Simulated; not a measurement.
# AlIn3N4: a trial structure relaxed, part 2 of 4

Aim: relax a trial structure of AlIn3N4 and see where it ends, then test the end with a random kick.

DFT PBE, scalar-relativistic, plane waves, PAW. The steps go on from the part before.

## 4. Coarse relaxation

input.yaml

```yaml
crystal:
  lattice:
    - [3.61195885, 0.0, 0.0]
    - [0.0, 3.61195885, 0.0]
    - [0.0, 0.0, 10.21616237]
  atoms:
    - { symbol: Al, position: [0.0, 0.0, 0.0] }
    - { symbol: In, position: [0.5, 0.5, 0.25] }
    - { symbol: In, position: [0.0, 0.0, 0.5] }
    - { symbol: In, position: [0.5, 0.5, 0.75] }
    - { symbol: "N", position: [0.5, 0.0, 0.125] }
    - { symbol: "N", position: [0.0, 0.5, 0.375] }
    - { symbol: "N", position: [0.5, 0.0, 0.625] }
    - { symbol: "N", position: [0.0, 0.5, 0.875] }
basis:
  ecutwfc: 420
kpoints:
  mp_grid: { grid: [6, 6, 2] }
hamiltonian:
  xc: pbe
scf:
  occupations: { method: gaussian, width: 0.1 }
  lower_state_search: "off"
output:
  forces: true
  stress: true
  eigenvalues: true
relax:
  adjacent_minimum: "off"
  f_tol: 0.04
  max_steps: 70
  cell: { stress_tol: 0.4 }
```

Launch:

```console
$ dft run input.yaml --threads 1 --pin off --max-ram 2560MiB --backend cpu --events-out ev --progress --plain --runs-dir out
```

The program printed:

```text
Warning: RAYON_NUM_THREADS=1 ignored (pool sized by the plan → 1); use --threads N
Engine: dft, x86_64-unknown-linux-gnu
Pseudopotentials: kind: paw
Pseudopotential: Al, paw, valence charge 3, recommended cutoff 420 eV (normal), Al.paw
Pseudopotential: In, paw, valence charge 13, recommended cutoff 420 eV (normal), In.paw
Pseudopotential: N, paw, valence charge 5, recommended cutoff 420 eV (normal), N.paw
Functional definition: PBE
  parameter kappa = 0.804
  parameter beta = 0.06672455060314922
  exchange = pbe_x(kappa = kappa, mu = beta*pi^2/3)
  correlation = pbe_c(beta = beta)
Crystal: 8 atoms, lattice volume = 133.283 Å³
Basis set: ecut = 420 eV, 2579 PW (Γ), exchange–correlation on 50×50×144 points (8 copies of the dense FFT grid, shifted against one another)
Bands: 39, of which v1, the nominal top of the filled ones, is band 31 counted from 1 (30 counted from 0)
Symmetry: 8 space group operations
Space group: P-4m2 (ITA 115), of the structure as read, at distance tolerance 5.1e-5 Å
k-points: 20 of 72
Non-local potential: Al, projectors of the file, l = 0: 2, l = 1: 2, l = 2: 1
Non-local potential: In, projectors of the file, l = 0: 2, l = 1: 2, l = 2: 2, l = 3: 2
Non-local potential: N, projectors of the file, l = 0: 2, l = 1: 2, l = 2: 1
PAW form: soft (Blöchl's): semilocal exchange-correlation on the pseudo side does not see the compensation charge
PAW one-centre angular grid: Al, 110 points (default); XC on 64 Gauss nodes
PAW one-centre angular grid: In, 590 points (default); XC on 64 Gauss nodes
PAW one-centre angular grid: N, 110 points (default); XC on 64 Gauss nodes
Initial density: superposition of atomic densities (neutral atoms: chi_scale 0, normalization atom), corrected by the library's trained network
Initial wavefunctions: pseudopotential atomic-orbital guess
Functional: x = pbe(κ = 0.804, μ = 0.2195149727645171), c = pbe(β = 0.06672455060314922)
SCF iter   1: F=—  HF=-18867.102561 eV  |F-HF|=—  |Δ(HF+E_count)|=         —  Δρ=2.66e-3  dr2=1.43e-2  ethr=1.77e-3  ⟨swp⟩=7.0  Hψ=3154  notcnv=0
preconditioner: auto → Resta (q_TF=auto, 2.402 Å⁻¹)  ε∞=4.4  [insulator: Δε(μ)=1.274 eV  Ē_g=13.750 eV  σ=0.100 eV  W_gap=0.72  n_scr=26 (ndim 8)  ℏωp=25.3 eV  f_vac=0.002  D(μ)=0.58/eV (n_scr^D=2)  ε∞_Penn≈4.4]
SCF iter   2: F=—  HF=-18867.101790 eV  |F-HF|=—  |Δ(HF+E_count)|=   7.71e-4  Δρ=1.15e-3  dr2=2.90e-3  ethr=2.30e-5  ⟨swp⟩=2.6  Hψ=1423  notcnv=0
SCF iter   3: F=—  HF=-18867.101663 eV  |F-HF|=—  |Δ(HF+E_count)|=   1.27e-4  Δρ=2.60e-4  dr2=1.09e-4  ethr=4.68e-6  ⟨swp⟩=2.0  Hψ=949  notcnv=0
SCF iter   4: F=—  HF=-18867.101691 eV  |F-HF|=—  |Δ(HF+E_count)|=   2.79e-5  Δρ=6.59e-5  dr2=8.00e-6  ethr=1.76e-7  ⟨swp⟩=2.1  Hψ=1023  notcnv=0
SCF iter   5: F=—  HF=-18867.101794 eV  |F-HF|=—  |Δ(HF+E_count)|=   1.03e-4  Δρ=2.76e-5  dr2=9.09e-7  ethr=1.29e-8  ⟨swp⟩=2.0  Hψ=1346  notcnv=0
SCF iter   6: F=-18867.101795 eV  HF=-18867.101795 eV  |F-HF|=5.50e-9  |Δ(HF+E_count)|=   7.69e-7  Δρ=5.55e-6  dr2=5.15e-8  ethr=1.61e-10  ⟨swp⟩=7.8  Hψ=3826  notcnv=0
SCF 1 converged in 6 iterations: F = -18867.101795 eV  dr2 = 5.15e-8
relax step   1: F+E_penalty+E_count = -18867.10179469 eV  Δ(F+E_penalty+E_count) = +0.000e0 eV  max|allowed force component| = 2.103e0 eV/Å  Δτ_max = 0.0000 Å  P = -11.586 GPa  Ω = 133.283 Å³  (6 SCF iters, dr2 threshold 1.00e-7 eV, accepted)
Crystal: 8 atoms, lattice volume = 120.199 Å³
Basis set: ecut = 420 eV, 2333 PW (Γ), exchange–correlation on 50×50×144 points (8 copies of the dense FFT grid, shifted against one another)
Initial density: handed on by an earlier stage of this run
Initial wavefunctions: those handed on with the density
iter 1 solved again at ethr=9.54e-4 eV; its pass at ethr=3.10e-3 eV (dr2=5.91e-1 eV) is discarded
SCF iter   1: F=—  HF=-18868.592618 eV  |F-HF|=—  |Δ(HF+E_count)|=         —  Δρ=2.03e-2  dr2=5.95e-1  ethr=9.54e-4  ⟨swp⟩=1.1  Hψ=3931  notcnv=0
preconditioner: auto → Resta (q_TF=auto, 2.443 Å⁻¹)  ε∞=4.4  [insulator: Δε(μ)=0.187 eV  Ē_g=14.364 eV  σ=0.100 eV  W_gap=0.80  n_scr=26 (ndim 8)  ℏωp=26.7 eV  f_vac=0.000  D(μ)=0.21/eV (n_scr^D=0)  ε∞_Penn≈4.4]
SCF iter   2: F=—  HF=-18868.475442 eV  |F-HF|=—  |Δ(HF+E_count)|=   1.17e-1  Δρ=9.06e-3  dr2=1.33e-1  ethr=9.54e-4  ⟨swp⟩=2.5  Hψ=1044  notcnv=0
SCF iter   3: F=—  HF=-18868.452034 eV  |F-HF|=—  |Δ(HF+E_count)|=   2.34e-2  Δρ=1.66e-3  dr2=2.66e-3  ethr=2.14e-4  ⟨swp⟩=2.0  Hψ=1153  notcnv=0
SCF iter   4: F=—  HF=-18868.452670 eV  |F-HF|=—  |Δ(HF+E_count)|=   6.36e-4  Δρ=4.11e-4  dr2=2.81e-4  ethr=4.29e-6  ⟨swp⟩=2.5  Hψ=1377  notcnv=0
SCF iter   5: F=—  HF=-18868.452757 eV  |F-HF|=—  |Δ(HF+E_count)|=   8.68e-5  Δρ=1.15e-4  dr2=1.68e-5  ethr=4.54e-7  ⟨swp⟩=2.5  Hψ=1257  notcnv=0
SCF iter   6: F=—  HF=-18868.452767 eV  |F-HF|=—  |Δ(HF+E_count)|=   1.05e-5  Δρ=3.24e-5  dr2=1.31e-6  ethr=2.71e-8  ⟨swp⟩=2.0  Hψ=1276  notcnv=0
SCF iter   7: F=-18868.452768 eV  HF=-18868.452768 eV  |F-HF|=6.21e-9  |Δ(HF+E_count)|=   9.08e-7  Δρ=7.32e-6  dr2=6.20e-8  ethr=1.29e-9  ⟨swp⟩=8.4  Hψ=3278  notcnv=0
SCF 2 converged in 7 iterations: F = -18868.452768 eV  dr2 = 6.20e-8
relax step   2: F+E_penalty+E_count = -18868.45276807 eV  Δ(F+E_penalty+E_count) = -1.351e0 eV  max|allowed force component| = 1.037e0 eV/Å  Δτ_max = 0.1966 Å  P = -3.440 GPa  Ω = 120.199 Å³  energy of the carried Pulay correction = +2.870e-2 eV  (7 SCF iters, dr2 threshold 8.00e-7 eV, accepted)
Crystal: 8 atoms, lattice volume = 114.373 Å³
Basis set: ecut = 420 eV, 2245 PW (Γ), exchange–correlation on 50×50×144 points (8 copies of the dense FFT grid, shifted against one another)
iter 1 solved again at ethr=5.45e-4 eV; its pass at ethr=3.10e-3 eV (dr2=3.38e-1 eV) is discarded
SCF iter   1: F=—  HF=-18868.645674 eV  |F-HF|=—  |Δ(HF+E_count)|=         —  Δρ=1.42e-2  dr2=3.43e-1  ethr=5.45e-4  ⟨swp⟩=1.1  Hψ=3906  notcnv=0
preconditioner: auto → Resta (q_TF=auto, 2.464 Å⁻¹)  ε∞=4.5  [insulator: Δε(μ)=0.221 eV  Ē_g=14.544 eV  σ=0.100 eV  W_gap=0.87  n_scr=26 (ndim 8)  ℏωp=27.3 eV  f_vac=0.000  D(μ)=0.15/eV (n_scr^D=0)  ε∞_Penn≈4.5]
SCF iter   2: F=—  HF=-18868.584251 eV  |F-HF|=—  |Δ(HF+E_count)|=   6.14e-2  Δρ=6.97e-3  dr2=9.27e-2  ethr=5.45e-4  ⟨swp⟩=2.1  Hψ=907  notcnv=0
SCF iter   3: F=—  HF=-18868.566475 eV  |F-HF|=—  |Δ(HF+E_count)|=   1.78e-2  Δρ=8.63e-4  dr2=6.08e-4  ethr=1.50e-4  ⟨swp⟩=2.1  Hψ=1162  notcnv=0
SCF iter   4: F=—  HF=-18868.566642 eV  |F-HF|=—  |Δ(HF+E_count)|=   1.67e-4  Δρ=2.39e-4  dr2=8.98e-5  ethr=9.81e-7  ⟨swp⟩=2.4  Hψ=1400  notcnv=0
SCF iter   5: F=—  HF=-18868.566664 eV  |F-HF|=—  |Δ(HF+E_count)|=   2.23e-5  Δρ=7.29e-5  dr2=6.13e-6  ethr=1.45e-7  ⟨swp⟩=2.0  Hψ=1287  notcnv=0
SCF iter   6: F=-18868.566668 eV  HF=-18868.566668 eV  |F-HF|=1.88e-7  |Δ(HF+E_count)|=   3.52e-6  Δρ=1.77e-5  dr2=3.74e-7  ethr=1.29e-9  ⟨swp⟩=9.6  Hψ=3645  notcnv=0
SCF 3 converged in 6 iterations: F = -18868.566668 eV  dr2 = 3.74e-7
relax step   3: F+E_penalty+E_count = -18868.56666779 eV  Δ(F+E_penalty+E_count) = -1.139e-1 eV  max|allowed force component| = 5.799e-1 eV/Å  Δτ_max = 0.1514 Å  P = +2.439 GPa  Ω = 114.373 Å³  energy of the carried Pulay correction = +4.246e-2 eV  (6 SCF iters, dr2 threshold 8.00e-7 eV, accepted)
Crystal: 8 atoms, lattice volume = 116.654 Å³
Basis set: ecut = 420 eV, 2285 PW (Γ), exchange–correlation on 50×50×144 points (8 copies of the dense FFT grid, shifted against one another)
iter 1 solved again at ethr=7.44e-5 eV; its pass at ethr=3.10e-3 eV (dr2=4.61e-2 eV) is discarded
SCF iter   1: F=—  HF=-18868.628220 eV  |F-HF|=—  |Δ(HF+E_count)|=         —  Δρ=5.46e-3  dr2=4.66e-2  ethr=7.44e-5  ⟨swp⟩=1.0  Hψ=3952  notcnv=0
preconditioner: auto → Resta (q_TF=auto, 2.455 Å⁻¹)  ε∞=4.5  [insulator: Δε(μ)=0.116 eV  Ē_g=14.480 eV  σ=0.100 eV  W_gap=0.57  n_scr=26 (ndim 8)  ℏωp=27.1 eV  f_vac=0.000  D(μ)=0.36/eV (n_scr^D=2)  ε∞_Penn≈4.5]
SCF iter   2: F=—  HF=-18868.619704 eV  |F-HF|=—  |Δ(HF+E_count)|=   8.52e-3  Δρ=2.70e-3  dr2=1.24e-2  ethr=7.44e-5  ⟨swp⟩=1.1  Hψ=781  notcnv=0
SCF iter   3: F=—  HF=-18868.617288 eV  |F-HF|=—  |Δ(HF+E_count)|=   2.42e-3  Δρ=3.34e-4  dr2=1.08e-4  ethr=2.00e-5  ⟨swp⟩=2.0  Hψ=1001  notcnv=0
SCF iter   4: F=—  HF=-18868.617378 eV  |F-HF|=—  |Δ(HF+E_count)|=   9.02e-5  Δρ=9.44e-5  dr2=1.49e-5  ethr=1.74e-7  ⟨swp⟩=2.5  Hψ=1279  notcnv=0
SCF iter   5: F=—  HF=-18868.617383 eV  |F-HF|=—  |Δ(HF+E_count)|=   4.78e-6  Δρ=2.78e-5  dr2=8.84e-7  ethr=2.40e-8  ⟨swp⟩=2.0  Hψ=1354  notcnv=0
SCF iter   6: F=-18868.617384 eV  HF=-18868.617384 eV  |F-HF|=2.19e-8  |Δ(HF+E_count)|=   5.38e-7  Δρ=6.35e-6  dr2=4.98e-8  ethr=1.29e-9  ⟨swp⟩=6.8  Hψ=3034  notcnv=0
SCF 4 converged in 6 iterations: F = -18868.617384 eV  dr2 = 4.98e-8
relax step   4: F+E_penalty+E_count = -18868.61738361 eV  Δ(F+E_penalty+E_count) = -5.072e-2 eV  max|allowed force component| = 4.866e-2 eV/Å  Δτ_max = 0.0531 Å  P = -0.198 GPa  Ω = 116.654 Å³  energy of the carried Pulay correction = +3.699e-2 eV  (6 SCF iters, dr2 threshold 8.00e-7 eV, accepted)
Crystal: 8 atoms, lattice volume = 116.449 Å³
Basis set: ecut = 420 eV, 2277 PW (Γ), exchange–correlation on 50×50×144 points (8 copies of the dense FFT grid, shifted against one another)
iter 1 solved again at ethr=1.13e-6 eV; its pass at ethr=3.10e-3 eV (dr2=6.99e-4 eV) is discarded
SCF iter   1: F=—  HF=-18868.618654 eV  |F-HF|=—  |Δ(HF+E_count)|=         —  Δρ=7.18e-4  dr2=7.56e-4  ethr=1.13e-6  ⟨swp⟩=2.3  Hψ=3626  notcnv=0
preconditioner: auto → Resta (q_TF=auto, 2.456 Å⁻¹)  ε∞=4.5  [insulator: Δε(μ)=0.155 eV  Ē_g=14.481 eV  σ=0.100 eV  W_gap=0.71  n_scr=26 (ndim 8)  ℏωp=27.1 eV  f_vac=0.000  D(μ)=0.27/eV (n_scr^D=2)  ε∞_Penn≈4.5]
SCF iter   2: F=—  HF=-18868.618516 eV  |F-HF|=—  |Δ(HF+E_count)|=   1.38e-4  Δρ=3.47e-4  dr2=1.93e-4  ethr=1.13e-6  ⟨swp⟩=2.0  Hψ=1312  notcnv=0
SCF iter   3: F=—  HF=-18868.618476 eV  |F-HF|=—  |Δ(HF+E_count)|=   4.07e-5  Δρ=4.52e-5  dr2=2.38e-6  ethr=3.11e-7  ⟨swp⟩=2.0  Hψ=1004  notcnv=0
SCF iter   4: F=—  HF=-18868.618537 eV  |F-HF|=—  |Δ(HF+E_count)|=   6.07e-5  Δρ=1.08e-5  dr2=1.48e-7  ethr=3.84e-9  ⟨swp⟩=2.0  Hψ=1076  notcnv=0
iter 5 did not close the SCF: its close was put off for the readings that it lacked (scf_convergence_deferred on its scf_iter line)
SCF iter   5: F=-18868.618537 eV  HF=-18868.618537 eV  |F-HF|=3.72e-9  |Δ(HF+E_count)|=   7.06e-8  Δρ=2.90e-6  dr2=8.66e-9  ethr=2.39e-10  ⟨swp⟩=2.0  Hψ=1357  notcnv=0
SCF iter   6: F=-18868.618537 eV  HF=-18868.618537 eV  |F-HF|=2.07e-10  |Δ(HF+E_count)|=   5.71e-9  Δρ=6.94e-7  dr2=6.05e-10  ethr=1.40e-11  ⟨swp⟩=2.1  Hψ=2478  notcnv=0
SCF 5 converged in 6 iterations: F = -18868.618537 eV  dr2 = 6.05e-10
relax step   5: F+E_penalty+E_count = -18868.61853664 eV  Δ(F+E_penalty+E_count) = -1.153e-3 eV  max|allowed force component| = 4.230e-3 eV/Å  Δτ_max = 0.0067 Å  P = +0.017 GPa  Ω = 116.449 Å³  energy of the carried Pulay correction = +3.748e-2 eV  (6 SCF iters, dr2 threshold 1.48e-7 eV, accepted)
Basis set: ecut = 420 eV, 2277 PW (Γ), exchange–correlation on 48×48×144 points (8 copies of the dense FFT grid, shifted against one another)
Initial wavefunctions: pseudopotential atomic-orbital guess (no wavefunctions were taken with the density)
iter 1 solved again at ethr=8.26e-8 eV; its pass at ethr=3.10e-3 eV (dr2=5.12e-5 eV) is discarded
SCF iter   1: F=—  HF=-18868.596491 eV  |F-HF|=—  |Δ(HF+E_count)|=         —  Δρ=4.78e-4  dr2=3.92e-5  ethr=8.26e-8  ⟨swp⟩=3.0  Hψ=5388  notcnv=0
preconditioner: auto → Resta (q_TF=auto, 2.456 Å⁻¹)  ε∞=4.5  [insulator: Δε(μ)=0.152 eV  Ē_g=14.481 eV  σ=0.100 eV  W_gap=0.70  n_scr=26 (ndim 8)  ℏωp=27.1 eV  f_vac=0.000  D(μ)=0.28/eV (n_scr^D=2)  ε∞_Penn≈4.5]
SCF iter   2: F=—  HF=-18868.596618 eV  |F-HF|=—  |Δ(HF+E_count)|=   1.27e-4  Δρ=2.40e-4  dr2=8.09e-6  ethr=6.32e-8  ⟨swp⟩=3.0  Hψ=1414  notcnv=0
SCF iter   3: F=—  HF=-18868.596650 eV  |F-HF|=—  |Δ(HF+E_count)|=   3.17e-5  Δρ=3.64e-5  dr2=3.01e-7  ethr=1.30e-8  ⟨swp⟩=2.0  Hψ=1401  notcnv=0
SCF iter   4: F=—  HF=-18868.596646 eV  |F-HF|=—  |Δ(HF+E_count)|=   3.30e-6  Δρ=1.60e-6  dr2=2.34e-9  ethr=4.85e-10  ⟨swp⟩=2.1  Hψ=1400  notcnv=0
iter 5 did not close the SCF: its close was put off for the readings that it lacked (scf_convergence_deferred on its scf_iter line)
SCF iter   5: F=-18868.596646 eV  HF=-18868.596646 eV  |F-HF|=3.64e-11  |Δ(HF+E_count)|=   1.07e-9  Δρ=5.11e-7  dr2=3.58e-10  ethr=3.78e-12  ⟨swp⟩=2.9  Hψ=1471  notcnv=0
SCF iter   6: F=-18868.596646 eV  HF=-18868.596646 eV  |F-HF|=1.09e-11  |Δ(HF+E_count)|=  6.18e-11  Δρ=1.08e-7  dr2=1.43e-11  ethr=1.00e-12  ⟨swp⟩=1.8  Hψ=2179  notcnv=0
SCF 6 converged in 6 iterations: F = -18868.596646 eV  dr2 = 1.43e-11
relax step   6: F+E_penalty+E_count = -18868.59664630 eV  Δ(F+E_penalty+E_count) = +2.189e-2 eV  max|allowed force component| = 4.158e-3 eV/Å  Δτ_max = 0.0000 Å  P = -0.257 GPa  Ω = 116.449 Å³  stress off target by 2.57e-1 GPa  SCF on the basis re-selected at this cell (its energy is not comparable with the rows above)  (6 SCF iters)
basis re-selected at this cell: Δ(F+E_penalty+E_count) = +2.189e-2 eV, ΔP = -0.274 GPa vs the last step (what re-selecting the basis moved, of the pressure what is left beyond the Pulay correction that the steps carried, after the strain that the cell walked since its last selection, with what the two solves' SCF thresholds leave and, on support functions, any second-order correction that the steps lacked; it is no measure of the basis error at this ecutwfc). The dense FFT grid was sized anew with the basis: this SCF ran on 24×24×72 points, the steps before it on 25×25×72, so part of this shift can come from that change (see relax.cell in the input reference). This SCF's stress stands 2.57e-1 GPa from its target on what of the cell is left free (relax.cell.stress_tol is 4.00e-1 GPa) and its largest allowed force component is 4.16e-3 eV/Å (relax.f_tol is 4.00e-2 eV/Å): within both
SCF converged after 6 iterations
Free energy (F): -18868.596646 eV
Harris-Foulkes:  -18868.596646 eV  (|F-HF|=1.09e-11)
Internal energy: -18868.595256 eV  (E = F + TS)
E sigma→0 (E₀):  -18868.595951 eV
Entropy (-TS):   -0.001391 eV (-0.174 meV/atom)
Fermi energy:    8.978740 eV
--- Per-component energies (eV) ---
  E_band       = -12.074882
  E_kinetic    = 1274.188394
  E_local      = -4333.794170  (includes V_loc(G=0)·N_el)
  E_nonlocal   = 1299.365626
  E_hartree    = 1690.124182
  E_xc         = -923.372638
  E_vxc        = -629.637012  (∫ρ·V_xc dr)
  E_paw        = -13449.177989  (= ΣΔE_a)
  E_vpaw       = -1002.446586  (= ΣTr[D̂ρ^β])
  E_aug_tail   = 0.000438  (compensation charges beyond the density's cutoff)
  E_ewald      = -4425.929099
  E_smearing   = -0.001391  (= −TS)
  E_closure    = -0.000000  (closes the sum)
  Σ components = -18868.596646   (vs F -18868.596646, Δ=0.00e0)
--- Forces (eV/Å), atoms counted from 1 ---
  atom   1  Al     0.00000000    -0.00000000     0.00000000
  atom   2  In     0.00000000    -0.00000000    -0.00415845
  atom   3  In     0.00000000    -0.00000000     0.00000000
  atom   4  In     0.00000000    -0.00000000     0.00415845
  atom   5  N     -0.00000000     0.00000000     0.00216446
  atom   6  N     -0.00000000     0.00000000    -0.00141708
  atom   7  N     -0.00000000     0.00000000     0.00141708
  atom   8  N     -0.00000000     0.00000000    -0.00216446
  max |Σ_I F_I| component: 8.66e-17 eV/Å
--- Stress (GPa, compression-positive) ---
       -0.256264       0.000000      -0.000000
        0.000000      -0.256264       0.000000
       -0.000000       0.000000      -0.257056
  P = ⅓ Tr σ = -0.2565 GPa (-2.565 kbar)
--- Band table (eV; the first three rows and the last of 20) ---
  k-point 0: bands = ["-5.8831", "-5.8048", "-5.6780", "-5.1201", "-4.4036", "-4.4036", "-4.3157", "-4.2983", "-4.2983", "-4.2557", "-4.1683", "-4.1586", "-4.1586", "-4.1186", "-4.1017", "-4.0595", "-4.0015", "-3.7469", "-2.4775", "3.7216", "4.9900", "6.0931", "6.2637", "6.2637", "7.5067", "7.5067", "7.9006", "7.9006", "8.4203", "8.8828", "8.8828", "9.0353", "11.6507", "12.2415", "12.7452", "15.0279", "15.7044", "15.9815", "18.2027"]
  k-point 1: bands = ["-5.8864", "-5.7867", "-5.6928", "-5.0555", "-4.4076", "-4.4076", "-4.3949", "-4.3119", "-4.2904", "-4.2904", "-4.2498", "-4.1630", "-4.1626", "-4.1626", "-4.1185", "-4.1019", "-4.0594", "-3.1171", "-2.8143", "3.8918", "4.6980", "6.3159", "6.3159", "6.5229", "7.2210", "7.2210", "7.5794", "8.3378", "8.3378", "8.6770", "8.6770", "10.1788", "10.8010", "12.3813", "12.7974", "15.0581", "15.1347", "17.5184", "17.6070"]
  k-point 2: bands = ["-5.8087", "-5.7991", "-5.6841", "-5.1591", "-4.4164", "-4.3883", "-4.3358", "-4.3116", "-4.3028", "-4.2076", "-4.1881", "-4.1826", "-4.1359", "-4.1177", "-4.1054", "-4.0784", "-3.7214", "-3.4645", "-2.3440", "3.8535", "4.4541", "5.3235", "5.8730", "6.4251", "7.0210", "7.5487", "7.6179", "7.7955", "7.9921", "8.2444", "8.8124", "10.4412", "12.2226", "12.7605", "13.0004", "15.3073", "15.6386", "16.0767", "17.3409"]
  k-point 19: bands = ["-5.8651", "-5.8651", "-5.4006", "-5.4006", "-4.3880", "-4.3643", "-4.3614", "-4.2464", "-4.2464", "-4.1071", "-4.0983", "-4.0929", "-4.0770", "-4.0420", "-4.0390", "-2.6195", "-2.6195", "-1.8575", "-1.8575", "3.6808", "3.8709", "4.2535", "4.4122", "5.9773", "6.1448", "6.1448", "6.1927", "6.3270", "6.3809", "6.3809", "6.7415", "12.7381", "12.7381", "12.8737", "12.8737", "14.8863", "14.8987", "15.0136", "17.1176"]
--- Relaxed structure (5 steps of the walk, 5 accepted, 1 SCFs on fresh bases) ---
  F+E_penalty+E_count = -18868.59664630 eV   max|allowed force component| = 4.158e-3 eV/Å   (the final SCF, on the basis selected at the relaxed cell)
  cell:  # Å, volume = 116.4494 Å³
    - [3.4456195922214525, -1.0894704995395065e-33, -1.0894704995395065e-33]
    - [-1.0894704995395065e-33, 3.4456195922214525, 0.0]
    - [-3.0814879080420884e-33, 0.0, 9.808501213841039]
  atoms:
    - { symbol: Al, position: [-1.5996278122497732e-34, 8.161067527097357e-84, -2.653154220779834e-19] }
    - { symbol: In, position: [0.5, 0.5, 0.23150392874190429] }
    - { symbol: In, position: [9.064557602748714e-34, -3.2944368572595385e-83, 0.5000000000000001] }
    - { symbol: In, position: [0.5, 0.5, 0.7684960712580956] }
    - { symbol: N, position: [0.5, 2.7000484330113752e-68, 0.09548392612149627] }
    - { symbol: N, position: [1.5996278122497732e-34, 0.5, 0.36582959155951134] }
    - { symbol: N, position: [0.5, 1.7932765095909038e-67, 0.6341704084404888] }
    - { symbol: N, position: [-1.759590593474751e-33, 0.5, 0.9045160738785035] }
```

It took 23 s on 1 thread of AMD EPYC 9R45 (Zen 5), shared host; peak memory 0.43 GiB.

Relaxation path:

```csv
step,energy from step 1 (eV/cell),largest force component (eV/Å),pressure (GPa),volume (Å³)
1,0.0000,2.1032,-11.59,133.28
2,-1.3510,1.0369,-3.44,120.20
3,-1.4649,0.5799,2.44,114.37
4,-1.5156,0.0487,-0.20,116.65
5,-1.5167,0.0042,0.02,116.45
6,-1.4949,0.0042,-0.26,116.45
```

Step 1 is the start. Step 6 repeats the geometry before it on a plane-wave basis chosen anew for that cell, so its energy need not be comparable with the rows above.

|  | before | after | change |
| --- | --- | --- | --- |
| a (Å) | 3.612 | 3.446 | -4.6 % |
| b (Å) | 3.612 | 3.446 | -4.6 % |
| c (Å) | 10.216 | 9.809 | -4.0 % |
| volume (Å³/atom) | 16.66 | 14.56 | -12.6 % |
| shortest distance (Å) | 2.212 | 1.961 | -11.3 % |
| space group (0.01 Å) | P-4m2 | P-4m2 | same |

The run keeps the 8 symmetry operations of the start, so it could not have lowered the symmetry.

(Part 2 of 4 ends here.)
